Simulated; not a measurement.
Write a Python script for the program's Python interface that makes a single point in a Gaussian basis of CH4AlNO, SMILES [NH2][AlH][CH]=O. Level of theory: PBE, def2-SVP basis, multiplicity 1, D3BJ dispersion.

```xyz
8

N    -0.5350    1.3969   -0.8968
Al    0.6151    0.4222    0.1724
C     0.1363   -1.4230    0.6526
O    -0.8021   -1.9100    0.2781
H    -0.7251    0.8925   -1.8072
H    -1.5001    1.4718   -0.4092
H     2.0140    1.0783    0.6804
H     0.8890   -1.9858    1.2738
```

`energy_ch4alno.py`:
```python
"""Single point of CH4AlNO."""

from pathlib import Path
import logging
import sys

import dft as az
import numpy as np

logging.basicConfig(stream=sys.stdout, format="%(levelname)s:%(name)s:%(message)s")
logger = logging.getLogger("run")
logger.setLevel(logging.INFO)

GEOMETRY = """
N    -0.53500    1.39690   -0.89680
Al    0.61510    0.42220    0.17240
C     0.13630   -1.42300    0.65260
O    -0.80210   -1.91000    0.27810
H    -0.72510    0.89250   -1.80720
H    -1.50010    1.47180   -0.40920
H     2.01400    1.07830    0.68040
"""

ch4alno = az.Crystal.molecule()
for line in GEOMETRY.strip().splitlines():
    symbol, *xyz = line.split()
    ch4alno = ch4alno.atom(symbol, [float(v) for v in xyz])

base = ch4alno.calculation()
base = base.basis(gaussian="def2-SVP")
base = base.functional("pbe", dispersion="d3bj")
base = base.forces()
base = base.orbitals()
res = base.run(runs_dir="runs")
data = res.report

for key in ("converged", "free_energy_ev", "reference_energy_ev", "n_frozen", "n_occupied", "n_virtual"):
    logger.info(f"{key:22s} {data[key]}")

state = data["mean_field"]["state"]
logger.info(f"mean field: {state['energy']['hartree']:.7f} Ha, <S^2> = {abs(state['spin_squared']):.4f}, stability: {state.get('stability', {}).get('kind')}")

symbols = [site.symbol for site in ch4alno.cartesian_sites]
forces = np.array(data["forces_ev_ang"])
print("largest force", round(float(np.linalg.norm(forces, axis=1).max()), 4), "eV/A, rms", round(float(np.sqrt((forces ** 2).mean())), 4))

charges = data["charge_distribution"]
dipole = np.array(charges["dipole_moment_e_ang"]) * 4.803205
logger.info("dipole (D): {:.3f} {:.3f} {:.3f}, length {:.3f}".format(*dipole, np.linalg.norm(dipole)))
logger.info("atom  Mulliken   Lowdin")
for symbol, m, l in zip(symbols, charges["mulliken_charges_e"], charges["lowdin_charges_e"]):
    logger.info(f"{symbol:4s} {m:9.3f} {l:8.3f}")

lines = Path(data["orbitals_path"]).read_text().splitlines()
field_of = lambda key: [line.split("=")[1].strip() for line in lines if line.startswith(key)]
orbitals = [(27.211386 * float(e), s, float(n)) for e, s, n in zip(field_of("Ene="), field_of("Spin="), field_of("Occup="))]
homo = max(e for e, _, n in orbitals if n > 0.5)
lumo = min(e for e, _, n in orbitals if n < 0.5)
for e, spin, n in sorted(orbitals):
    if homo - 10 < e < lumo + 5:
        logger.info(f"{spin:6s} {e:10.3f} eV  occupation {n:.0f}")
```

```console
$ python energy_ch4alno.py
INFO:run:converged              True
INFO:run:free_energy_ev         -11203.625285343904
INFO:run:reference_energy_ev    -11203.514832521492
INFO:run:n_frozen               0
INFO:run:n_occupied             [19, 18]
INFO:run:n_virtual              [56, 57]
INFO:run:mean field: -411.7215761 Ha, <S^2> = 0.7500, stability: minimum
largest force 6.8894 eV/A, rms 2.1173
INFO:run:dipole (D): -1.491 -1.130 -0.341, length 1.902
INFO:run:atom  Mulliken   Lowdin
INFO:run:N       -0.383   -0.013
INFO:run:Al       0.292    0.004
INFO:run:C       -0.090   -0.201
INFO:run:O        0.017    0.237
INFO:run:H        0.132    0.024
INFO:run:H        0.136    0.041
INFO:run:H       -0.105   -0.092
INFO:run:Alpha     -12.458 eV  occupation 2
INFO:run:Alpha     -11.666 eV  occupation 2
INFO:run:Alpha     -11.178 eV  occupation 2
INFO:run:Alpha     -10.887 eV  occupation 2
INFO:run:Alpha      -9.483 eV  occupation 2
INFO:run:Alpha      -7.432 eV  occupation 2
INFO:run:Alpha      -6.253 eV  occupation 2
INFO:run:Alpha      -3.390 eV  occupation 0
INFO:run:Alpha      -3.228 eV  occupation 1
INFO:run:Alpha      -0.618 eV  occupation 0
INFO:run:Alpha      -0.595 eV  occupation 0
INFO:run:Alpha       1.052 eV  occupation 0
```

Notes:
- The input holds a mistake (an atom is missing), so what it prints is no property of CH4AlNO.
- The geometry is a force-field or estimated start, not a minimum of this method, and the basis set is short of its limit.
- The Löwdin charges here are taken after orthogonalising the functions within each atom; they differ from plain Löwdin charges, and their signs can be unphysical.
- Total less reference energy is the dispersion correction.
- Levels such as HOMO and LUMO are orbital energies: with these approximate functionals they aren't the ionisation energy and electron affinity, and their gap isn't the fundamental gap.
- Run time: 8.3 s on 1 thread of Arm Neoverse V2, on a shared host, peak memory 0.23 GiB.

(A comment or docstring line of the script was reworded after the run, the code is as it ran; lines on the test bed's own set-up are left out of the output.)
